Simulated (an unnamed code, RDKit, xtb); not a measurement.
# C5H8Cl2O: which of the isomers drawn lies lowest?

Which of a sample of isomers of C5H8Cl2O is the most stable in the gas at 298.15 K, and what are its properties? The sample is small against all isomers, and the most stable one of this formula need not be in it.

The funnel: GFN2-xTB relaxations, single points with a density functional, relaxations at B3LYP/def2-SVP, harmonic vibrations (at GFN2-xTB), and a last energy at a higher level. All values are calculated.

## Step 1: Possible bonding patterns

Isomers were taken from a list of plausible structures; this is a sample, not all of them. That gives 14 candidates.

| label | SMILES | spin |
| --- | --- | --- |
| c134 | CO[C@@H]1C[C@H](Cl)[C@H]1Cl | singlet |
| c387 | ClC(Cl)[C@@H]1CCOC1 | singlet |
| c493 | COC=C(CCl)CCl | singlet |
| c554 | C[C@H](Cl)/C=C(/Cl)CO | singlet |
| c568 | CC[C@@H]1O[C@@H]1C(Cl)Cl | singlet |
| c582 | CCO/C=C\C(Cl)Cl | singlet |
| c619 | CC(=O)[C@H](C)C(Cl)Cl | singlet |
| c690 | Cl[C@@H]1COC[C@H](Cl)C1 | singlet |
| c715 | C=CO[C@H](C)C(Cl)Cl | singlet |
| c754 | ClCC[C@@H]1O[C@H]1CCl | singlet |
| c770 | CC[C@H](C=O)C(Cl)Cl | singlet |
| c786 | O=C[C@H](CCl)CCCl | singlet |
| c923 | C[C@H](C=O)CC(Cl)Cl | singlet |
| c966 | OC/C=C\CC(Cl)Cl | singlet |

Candidates are built by distance geometry, with a force field where one applies, in up to four conformers (letters a to d).

## Step 2: Cheap relaxation of all starts

All 48 starts are relaxed the same way. One of them, c966d (taken from a list of plausible isomers, embedded by distance geometry and MMFF94), in full:

start.xyz reads:

```xyz
16
c966d
C     -1.273511     0.592465    -2.749511
C     -1.505346     0.982617    -1.297524
C     -1.161625     0.288907    -0.187136
C     -0.597505    -1.080109    -0.026362
C      0.831094    -1.091273     0.555076
Cl     2.010516    -0.192630    -0.482273
Cl     0.903582    -0.467534     2.219463
O     -0.222527    -0.227656    -2.883882
H      0.559682     0.182145    -2.481954
H     -1.104724     1.509451    -3.347361
H     -2.212226     0.128377    -3.112562
H     -1.970168     1.937004    -1.193493
H     -1.454772     0.847015     0.757356
H     -0.604258    -1.623234    -0.975562
H     -1.257757    -1.637609     0.669822
H      1.156539    -2.141703     0.591557
```

On the command line:

```console
$ xtb start.xyz --gfn 2 --opt
```

The log of the run, shortened:

```text
* xtb version 6.7.1
[...]
          :  # basis functions                  52          :
[...]
          :  # electrons                        48          :
[...]
          :  Hamiltonian                  GFN2-xTB          :
[...]
          :  net charge                          0          :
          :  unpaired electrons                  0          :
[...]
   *** convergence criteria satisfied after 15 iterations ***
[...]
   *** GEOMETRY OPTIMIZATION CONVERGED AFTER 10 ITERATIONS ***
[...]
   *** convergence criteria satisfied after 3 iterations ***
[...]
         ::                     SUMMARY                     ::
         :::::::::::::::::::::::::::::::::::::::::::::::::::::
         :: total energy             -27.916011466056 Eh    ::
         :: gradient norm              0.000474234438 Eh/a0 ::
         :: HOMO-LUMO gap              5.056788579292 eV    ::
         ::.................................................::
         :: SCC energy               -28.160903168084 Eh    ::
         :: -> isotropic ES            0.034319837641 Eh    ::
         :: -> anisotropic ES         -0.000779465307 Eh    ::
         :: -> anisotropic XC          0.007153151022 Eh    ::
         :: -> dispersion             -0.013314283043 Eh    ::
         :: repulsion energy           0.244891702028 Eh    ::
         :: add. restraining           0.000000000000 Eh    ::
         :: total charge              -0.000000000000 e     ::
         :::::::::::::::::::::::::::::::::::::::::::::::::::::
[...]
        24        2.0000           -0.4063440             -11.0572 (HOMO)
        25                         -0.2205104              -6.0004 (LUMO)
[...]
     #   Z          covCN         q      C6AA      α(0)
     1   6          3.675     0.081    19.445     6.318
     2   6          2.886    -0.055    29.360     8.883
     3   6          2.889    -0.030    28.755     8.792
     4   6          3.859    -0.075    21.897     6.655
     5   6          3.678     0.145    18.439     6.151
     6  17          1.068    -0.169   104.473    15.638
     7  17          1.063    -0.170   104.508    15.640
     8   8          1.655    -0.444    21.731     6.293
     9   1          0.805     0.299     0.724     1.337
    10   1          0.923     0.028     2.610     2.526
    11   1          0.924     0.058     2.219     2.329
    12   1          0.925     0.041     2.437     2.441
    13   1          0.925     0.047     2.358     2.402
    14   1          0.924     0.097     1.816     2.108
[...]
     #   Z sym  total        # sym  WBO       # sym  WBO       # sym  WBO
 ---------------------------------------------------------------------------
     1   6      3.960 --     2      1.012     8      1.001    10      0.963
                            11      0.951
     2   6      3.990 --     3      1.932     1      1.012    12      0.966
     3   6      3.989 --     2      1.932     4      1.019    13      0.964
     4   6      3.981 --     3      1.019     5      0.997    15      0.953
                            14      0.951
     5   6      3.910 --     4      0.997    16      0.970     7      0.956
                             6      0.953
     6  17      1.047 --     5      0.953
     7  17      1.039 --     5      0.956
     8   8      1.969 --     1      1.001     9      0.888
     9   1      0.911 --     8      0.888
    10   1      0.999 --     1      0.963
[...]
molecular dipole:
                 x           y           z       tot (Debye)
 q only:       -0.624      -0.199      -0.268
   full:       -0.390      -0.024       0.058       1.003
molecular quadrupole (traceless):
[...]
          | TOTAL ENERGY              -27.916011466056 Eh   |
          | GRADIENT NORM               0.000474234438 Eh/α |
          | HOMO-LUMO GAP               5.056788579292 eV   |
           -------------------------------------------------
[...]
```

## Step 3: What the search left

48 of the 48 relaxations converged; 2 ended on a minimum already found. 46 distinct structures remain, the lowest 22 here:

| label | start | SMILES after | spin | energy (kcal/mol) |
| --- | --- | --- | --- | --- |
| c690a | drawn | Cl[C@@H]1COC[C@H](Cl)C1 | singlet | 0.0 |
| c387a | drawn | ClC(Cl)[C@@H]1CCOC1 | singlet | 0.5 |
| c387b | drawn | ClC(Cl)[C@@H]1CCOC1 | singlet | 1.4 |
| c387c | drawn | ClC(Cl)[C@@H]1CCOC1 | singlet | 2.1 |
| c619a | drawn | CC(=O)[C@H](C)C(Cl)Cl | singlet | 7.6 |
| c619b | drawn | CC(=O)[C@H](C)C(Cl)Cl | singlet | 8.5 |
| c619d | drawn | CC(=O)[C@H](C)C(Cl)Cl | singlet | 9.7 |
| c619c | drawn | CC(=O)[C@H](C)C(Cl)Cl | singlet | 9.9 |
| c134b | drawn | CO[C@@H]1C[C@H](Cl)[C@H]1Cl | singlet | 12.4 |
| c923a | drawn | C[C@H](C=O)CC(Cl)Cl | singlet | 15.0 |
| c923c | drawn | C[C@H](C=O)CC(Cl)Cl | singlet | 16.0 |
| c923d | drawn | C[C@H](C=O)CC(Cl)Cl | singlet | 16.6 |
| c923b | drawn | C[C@H](C=O)CC(Cl)Cl | singlet | 16.9 |
| c754a | drawn | ClCC[C@@H]1O[C@H]1CCl | singlet | 17.0 |
| c754b | drawn | ClCC[C@@H]1O[C@H]1CCl | singlet | 17.2 |
| c786a | drawn | O=C[C@H](CCl)CCCl | singlet | 17.2 |
| c786d | drawn | O=C[C@H](CCl)CCCl | singlet | 17.4 |
| c770a | drawn | CC[C@H](C=O)C(Cl)Cl | singlet | 17.5 |
| c754c | drawn | ClCC[C@@H]1O[C@H]1CCl | singlet | 17.5 |
| c786c | drawn | O=C[C@H](CCl)CCCl | singlet | 17.7 |
| c770b | drawn | CC[C@H](C=O)C(Cl)Cl | singlet | 17.7 |
| c554c | drawn | C[C@H](Cl)/C=C(/Cl)CO | singlet | 17.8 |

## Step 4: Second filter: single points

A choice of the minima (the low ones first, few conformers of a pattern, up to a cap) and the lowest that fell apart get a single point at r2SCAN-D4/def2-SVP on the tight-binding geometry, and one at HF/STO-3G for comparison. The lowest singlets are also tried as triplets at the same geometry (label ending in t). Within 30 kcal/mol but not screened, among others: c387c, c619d, c619c, c923d, c923b, c754c, c786c, c754d, c770c, c568a and 20 more. The first, c690a:

input.yaml reads:

```yaml
basis:
  gaussian: {orbitals: def2-SVP}
crystal:
  periodic: [false, false, false]
  atoms:
    - {symbol: C, position_ang: [-0.807482, 0.204721, 0.635674]}
    - {symbol: C, position_ang: [0.134230, 1.402708, 0.860855]}
    - {symbol: C, position_ang: [1.644790, 0.415428, -0.631307]}
    - {symbol: C, position_ang: [0.642569, -0.620749, -1.180208]}
    - {symbol: C, position_ang: [-0.779828, -0.183680, -0.837838]}
    - {symbol: Cl, position_ang: [-2.472236, 0.618558, 1.130366]}
    - {symbol: Cl, position_ang: [0.794958, -0.785199, -2.954193]}
    - {symbol: O, position_ang: [1.002662, 1.595873, -0.229032]}
    - {symbol: H, position_ang: [-0.518420, -0.648164, 1.255880]}
    - {symbol: H, position_ang: [0.711410, 1.256599, 1.786351]}
    - {symbol: H, position_ang: [-0.433888, 2.331177, 0.943580]}
    - {symbol: H, position_ang: [2.360312, 0.712646, -1.399452]}
    - {symbol: H, position_ang: [2.195863, -0.023167, 0.214602]}
    - {symbol: H, position_ang: [0.854576, -1.612845, -0.774696]}
    - {symbol: H, position_ang: [-1.489231, -0.984409, -1.044751]}
    - {symbol: H, position_ang: [-1.045663, 0.686763, -1.441167]}
scf: {lower_state_search: "off"}
hamiltonian: {xc: {name: r2SCAN}, dispersion: d4}
```

On the command line:

```console
$ dft run input.yaml --threads 4 --pin off --max-ram 7830MiB --events-out events.jsonl --progress --plain --runs-dir runs
```

The log of the run, shortened:

```text
Warning: RAYON_NUM_THREADS=4 ignored (pool sized by the plan → 4); use --threads N
Functional definition: r2SCAN
  name "r2SCAN"
[...]
1787 factors; their error is unknown
[...]
mean field -32388.50855524 eV, -1190.2557356854 hartree, gradient 3.4e-6 eV, S^2 0.000000; 0 other end points of the search recorded, 0 dependent functions left out
reference -32388.50856490 eV, -1190.2557360406 hartree; 40, 40 occupied and 120, 120 virtual orbitals, 1787 factors
Total energy: -32388.63359865 eV, -1190.2603309461 hartree
Checks for a lower state left out: stability, starts, cluster_reference, orbital_swaps, neighbouring_geometries, increment
```

Wall time 2.1 s (4 threads of Arm Neoverse V2, shared host); peak memory 0.24 GiB.

Relative energies in kcal/mol, each column from its lowest structure that stays in one piece:

| label | SMILES | spin | GFN2-xTB | HF/STO-3G | r2SCAN-D4/def2-SVP |
| --- | --- | --- | --- | --- | --- |
| c619a | CC(=O)[C@H](C)C(Cl)Cl | singlet | 7.6 | 25.9 | 0.0 |
| c619b | CC(=O)[C@H](C)C(Cl)Cl | singlet | 8.5 | 27.9 | 0.6 |
| c923a | C[C@H](C=O)CC(Cl)Cl | singlet | 15.0 | 29.9 | 6.1 |
| c786a | O=C[C@H](CCl)CCCl | singlet | 17.2 | 26.8 | 7.0 |
| c923c | C[C@H](C=O)CC(Cl)Cl | singlet | 16.0 | 30.9 | 7.3 |
| c786d | O=C[C@H](CCl)CCCl | singlet | 17.4 | 27.8 | 8.0 |
| c690a | Cl[C@@H]1COC[C@H](Cl)C1 | singlet | 0.0 | 0.0 | 8.7 |
| c770a | CC[C@H](C=O)C(Cl)Cl | singlet | 17.5 | 32.6 | 9.3 |
| c387b | ClC(Cl)[C@@H]1CCOC1 | singlet | 1.4 | 2.4 | 10.0 |
| c387a | ClC(Cl)[C@@H]1CCOC1 | singlet | 0.5 | 2.1 | 10.2 |
| c770b | CC[C@H](C=O)C(Cl)Cl | singlet | 17.7 | 32.7 | 10.5 |
| c554c | C[C@H](Cl)/C=C(/Cl)CO | singlet | 17.8 | 46.0 | 16.3 |
| c754a | ClCC[C@@H]1O[C@H]1CCl | singlet | 17.0 | 31.0 | 25.7 |
| c134b | CO[C@@H]1C[C@H](Cl)[C@H]1Cl | singlet | 12.4 | 19.2 | 25.9 |
| c754b | ClCC[C@@H]1O[C@H]1CCl | singlet | 17.2 | 32.1 | 26.3 |
| c568b | CC[C@@H]1O[C@@H]1C(Cl)Cl | singlet | 18.3 | 37.6 | 28.1 |
| c619at | CC(=O)[C@H](C)C(Cl)Cl | triplet | – | – | 86.4 |
| c923at | C[C@H](C=O)CC(Cl)Cl | triplet | – | – | 88.6 |

Measured from c619a, GFN2-xTB misplaces c134b by 21 kcal/mol against r2SCAN-D4/def2-SVP, so minima dropped on its energies alone could hide the lowest isomer.

## Step 5: Third filter: density-functional geometries

6 candidates are relaxed at B3LYP/def2-SVP (chosen among the lowest in one piece, one conformer a pattern). The first, c619a:

input.yaml reads:

```yaml
crystal:
  periodic: [false, false, false]
  atoms:
    - {symbol: C, position_ang: [-2.418808, 1.022005, 0.927103]}
    - {symbol: C, position_ang: [-1.822591, -0.272995, 0.462545]}
    - {symbol: C, position_ang: [-0.430536, -0.577507, 1.033559]}
    - {symbol: C, position_ang: [0.590065, -0.408137, -0.095287]}
    - {symbol: C, position_ang: [-0.441291, -2.007644, 1.553212]}
    - {symbol: Cl, position_ang: [-1.665288, -2.160852, 2.839863]}
    - {symbol: Cl, position_ang: [1.138435, -2.480575, 2.208847]}
    - {symbol: O, position_ang: [-2.358880, -1.021897, -0.309271]}
    - {symbol: H, position_ang: [-2.615225, 0.952974, 1.995874]}
    - {symbol: H, position_ang: [-1.715944, 1.836322, 0.765529]}
    - {symbol: H, position_ang: [-3.348979, 1.221806, 0.401861]}
    - {symbol: H, position_ang: [-0.196259, 0.102479, 1.855817]}
    - {symbol: H, position_ang: [1.587602, -0.659124, 0.254916]}
    - {symbol: H, position_ang: [0.332813, -1.057009, -0.928967]}
    - {symbol: H, position_ang: [0.590055, 0.621837, -0.443381]}
    - {symbol: H, position_ang: [-0.705218, -2.717500, 0.766618]}
basis:
  gaussian: {orbitals: def2-SVP}
hamiltonian: {xc: {name: B3LYP}}
scf: {lower_state_search: off}
relax: {f_tol: 0.006}
```

On the command line:

```console
$ dft run input.yaml --threads 4 --pin off --max-ram 7830MiB --events-out events.jsonl --progress --plain --runs-dir runs
```

The log of the run, shortened:

```text
Warning: RAYON_NUM_THREADS=4 ignored (pool sized by the plan → 4); use --threads N
[...]
Functional definition: B3LYP
  name "B3LYP"
[...]
1764 factors; integrals over basis functions are off by at most 3.1e-4 eV
[...]
mean field -32395.36325853 eV, -1190.5076413851 hartree, gradient 3.1e-6 eV, S^2 0.000000; 0 other end points of the search recorded, 0 dependent functions left out
[...]
reference -32395.36353004 eV, -1190.5076513629 hartree; 40, 40 occupied and 120, 120 virtual orbitals, 1764 factors
relax step   1: F+E_penalty+E_count = -32395.36325853 eV  Δ(F+E_penalty+E_count) = +0.000e0 eV  max|allowed force component| = 5.860e-1 eV/Å  Δτ_max = 0.0000 Å  (17 SCF iters, accepted)
[...]
relax step   4: F+E_penalty+E_count = -32395.43203419 eV  Δ(F+E_penalty+E_count) = -1.147e-3 eV  max|allowed force component| = 7.486e-2 eV/Å  Δτ_max = 0.0228 Å  (21 SCF iters, accepted)
[...]
Atom 7 at    -2.301553    -0.964233    -0.393074 Å, force     0.000266     0.000173    -0.000123 eV/Å
Atom 8 at    -2.687557     0.889407     2.017245 Å, force     0.000376     0.000169    -0.000291 eV/Å
Atom 9 at    -1.787068     1.880419     0.855573 Å, force    -0.000150    -0.000027    -0.000540 eV/Å
Atom 10 at    -3.395504     1.203448     0.391109 Å, force     0.000221    -0.000023     0.000082 eV/Å
Atom 11 at    -0.162923     0.105509     1.840466 Å, force    -0.000045     0.000120    -0.000234 eV/Å
Atom 12 at     1.641637    -0.642660     0.251028 Å, force    -0.000184    -0.000019     0.000002 eV/Å
Atom 13 at     0.392513    -1.099612    -0.948496 Å, force     0.000197     0.000062     0.000107 eV/Å
Atom 14 at     0.618034     0.608525    -0.500868 Å, force    -0.000112    -0.000187     0.000038 eV/Å
Atom 15 at    -0.794830    -2.711723     0.822548 Å, force     0.000100     0.000214    -0.000066 eV/Å
Dipole moment:     0.165203     0.482330     0.006808 e Å
Checks for a lower state left out: stability, starts, cluster_reference, orbital_swaps, neighbouring_geometries, increment
```

It took 30 s on 4 threads of Arm Neoverse V2, shared host; peak memory 0.47 GiB.

Energy change by step (eV): 0.0000, -0.0595, -0.0676, -0.0688, -0.0691, -0.0694, -0.0695, -0.0696, -0.0696, -0.0697, -0.0697, -0.0697, -0.0697.

After the run. Bond lengths: C1–C2 1.509 Å, C2–C3 1.547 Å, C3–C4 1.537 Å, C3–C5 1.530 Å, C5–Cl6 1.809 Å, C5–Cl7 1.798 Å, C2–O8 1.210 Å, C1–H9 1.103 Å, C1–H10 1.103 Å, C1–H11 1.098 Å, C3–H12 1.101 Å, C4–H13 1.098 Å, C4–H14 1.101 Å, C4–H15 1.101 Å, C5–H16 1.096 Å. Some angles: C1–C2–C3 117.1°, C1–C2–O8 123.1°, C3–C2–O8 119.8°, C2–C3–C4 108.3°, C2–C3–C5 108.2°, C4–C3–C5 112.8°, C3–C5–Cl6 110.0°, C3–C5–Cl7 112.6°, Cl6–C5–Cl7 109.7°, C2–C1–H9 108.6°.

## Step 6: Ranking at B3LYP/def2-SVP

| label | spin | r2SCAN-D4/def2-SVP (kcal/mol) | B3LYP/def2-SVP, relaxed (kcal/mol) | time |
| --- | --- | --- | --- | --- |
| c619a | singlet | 0.0 | 0.0 | 30 s |
| c923a | singlet | 6.1 | 4.8 | 32 s |
| c786a | singlet | 7.0 | 5.1 | 21 s |
| c770a | singlet | 9.3 | 8.4 | 21 s |
| c690a | singlet | 8.7 | 9.7 | 24 s |
| c387b | singlet | 10.0 | 11.6 | 26 s |

c619a: Bond lengths: C1–C2 1.509 Å, C2–C3 1.547 Å, C3–C4 1.537 Å, C3–C5 1.530 Å, C5–Cl6 1.809 Å, C5–Cl7 1.798 Å, C2–O8 1.210 Å, C1–H9 1.103 Å, C1–H10 1.103 Å, C1–H11 1.098 Å, C3–H12 1.101 Å, C4–H13 1.098 Å, C4–H14 1.101 Å, C4–H15 1.101 Å, C5–H16 1.096 Å. Some angles: C1–C2–C3 117.1°, C1–C2–O8 123.1°, C3–C2–O8 119.8°, C2–C3–C4 108.3°, C2–C3–C5 108.2°, C4–C3–C5 112.8°, C3–C5–Cl6 110.0°, C3–C5–Cl7 112.6°, Cl6–C5–Cl7 109.7°, C2–C1–H9 108.6°.

c923a: Bond lengths: C1–C2 1.539 Å, C2–C3 1.518 Å, C2–C4 1.535 Å, C4–C5 1.523 Å, C5–Cl6 1.800 Å, C5–Cl7 1.808 Å, C3–O8 1.206 Å, C1–H9 1.102 Å, C1–H10 1.102 Å, C1–H11 1.100 Å, C2–H12 1.107 Å, C3–H13 1.123 Å, C4–H14 1.102 Å, C4–H15 1.101 Å, C5–H16 1.093 Å. Some angles: C1–C2–C3 109.8°, C1–C2–C4 111.9°, C3–C2–C4 113.1°, C2–C3–O8 125.4°, C2–C4–C5 115.7°, C4–C5–Cl6 109.9°, C4–C5–Cl7 111.6°, Cl6–C5–Cl7 110.1°, C1–C2–H12 107.6°, C3–C2–H12 105.2°.

c786a: Bond lengths: C1–C2 1.524 Å, C2–C3 1.535 Å, C2–C4 1.531 Å, C4–C5 1.523 Å, C3–Cl6 1.805 Å, C5–Cl7 1.816 Å, C1–O8 1.205 Å, C1–H9 1.123 Å, C2–H10 1.107 Å, C3–H11 1.100 Å, C3–H12 1.099 Å, C4–H13 1.101 Å, C4–H14 1.104 Å, C5–H15 1.098 Å, C5–H16 1.096 Å. Some angles: C1–C2–C3 108.1°, C1–C2–C4 113.3°, C3–C2–C4 113.4°, C2–C1–O8 125.1°, C2–C3–Cl6 112.6°, C2–C4–C5 115.2°, C4–C5–Cl7 112.3°, C1–C2–H10 105.5°, C3–C2–H10 106.9°, C4–C2–H10 109.2°.

c770a: Bond lengths: C1–C2 1.530 Å, C2–C3 1.540 Å, C3–C4 1.530 Å, C3–C5 1.530 Å, C5–Cl6 1.802 Å, C5–Cl7 1.801 Å, C4–O8 1.204 Å, C1–H9 1.103 Å, C1–H10 1.102 Å, C1–H11 1.101 Å, C2–H12 1.101 Å, C2–H13 1.103 Å, C3–H14 1.109 Å, C4–H15 1.120 Å, C5–H16 1.094 Å. Some angles: C1–C2–C3 113.7°, C2–C3–C4 113.0°, C2–C3–C5 115.4°, C4–C3–C5 109.7°, C3–C4–O8 124.3°, C3–C5–Cl6 111.6°, C3–C5–Cl7 111.3°, Cl6–C5–Cl7 110.6°, C1–C2–H12 109.3°, C1–C2–H13 110.5°.

## Step 7: Are they minima? Harmonic frequencies

The lowest few in one piece go on as finalists (c387b drops out). In this search the thermal terms come from GFN2-xTB at its own nearest minimum. The first, c619a:

start.xyz reads:

```xyz
16
c619a
C     -2.465840     1.015879     0.944029
C     -1.801482    -0.241230     0.438192
C     -0.405621    -0.579018     1.012358
C      0.629218    -0.422481    -0.113715
C     -0.453614    -1.998241     1.581118
Cl    -1.656095    -2.085189     2.929137
Cl     1.150636    -2.564618     2.162189
O     -2.301553    -0.964233    -0.393074
H     -2.687557     0.889407     2.017245
H     -1.787068     1.880419     0.855573
H     -3.395504     1.203448     0.391109
H     -0.162923     0.105509     1.840466
H      1.641637    -0.642660     0.251028
H      0.392513    -1.099612    -0.948496
H      0.618034     0.608525    -0.500868
H     -0.794830    -2.711723     0.822548
```

On the command line:

```console
$ xtb start.xyz --gfn 2 --ohess tight
```

The log of the run, shortened:

```text
* xtb version 6.7.1
[...]
          :  # basis functions                  52          :
[...]
          :  # electrons                        48          :
[...]
          :  Hamiltonian                  GFN2-xTB          :
[...]
          :  net charge                          0          :
          :  unpaired electrons                  0          :
[...]
   *** convergence criteria satisfied after 14 iterations ***
[...]
   *** GEOMETRY OPTIMIZATION CONVERGED AFTER 10 ITERATIONS ***
[...]
   *** convergence criteria satisfied after 3 iterations ***
[...]
         ::                     SUMMARY                     ::
         :::::::::::::::::::::::::::::::::::::::::::::::::::::
         :: total energy             -27.946377131777 Eh    ::
         :: gradient norm              0.000129614327 Eh/a0 ::
         :: HOMO-LUMO gap              3.912320963355 eV    ::
         ::.................................................::
         :: SCC energy               -28.186278160669 Eh    ::
         :: -> isotropic ES            0.034952845565 Eh    ::
         :: -> anisotropic ES          0.000138626839 Eh    ::
         :: -> anisotropic XC          0.008361202277 Eh    ::
         :: -> dispersion             -0.013248853768 Eh    ::
         :: repulsion energy           0.239901028891 Eh    ::
         :: add. restraining           0.000000000000 Eh    ::
         :: total charge               0.000000000000 e     ::
         :::::::::::::::::::::::::::::::::::::::::::::::::::::
[...]
        24        2.0000           -0.4140351             -11.2665 (HOMO)
        25                         -0.2702599              -7.3541 (LUMO)
[...]
molecular dipole:
                 x           y           z       tot (Debye)
 q only:        0.310       1.199      -0.283
   full:        0.314       1.098      -0.072       2.908
molecular quadrupole (traceless):
[...]
          | TOTAL ENERGY              -27.946377132117 Eh   |
          | TOTAL ENTHALPY            -27.815762623706 Eh   |
          | TOTAL FREE ENERGY         -27.862714093235 Eh   |
          | GRADIENT NORM               0.000131029210 Eh/α |
[...]
```

## Step 8: Zero-point energy and free-energy terms

As xtb prints them, at 298.15 K, with its own treatment of low modes:

| label | SMILES | spin | lowest mode (cm⁻¹) | zero-point (kcal/mol) | G − E (kcal/mol) |
| --- | --- | --- | --- | --- | --- |
| c619a | CC(=O)[C@H](C)C(Cl)Cl | singlet | 32 | 75.1 | 52.5 |
| c923a | C[C@H](C=O)CC(Cl)Cl | singlet | 38 | 75.3 | 52.7 |
| c786a | O=C[C@H](CCl)CCCl | singlet | 37 | 75.5 | 52.8 |
| c770a | CC[C@H](C=O)C(Cl)Cl | singlet | 49 | 75.2 | 52.4 |
| c690a | Cl[C@@H]1COC[C@H](Cl)C1 | singlet | 37 | 77.5 | 56.3 |

[end of part 1 of 2]
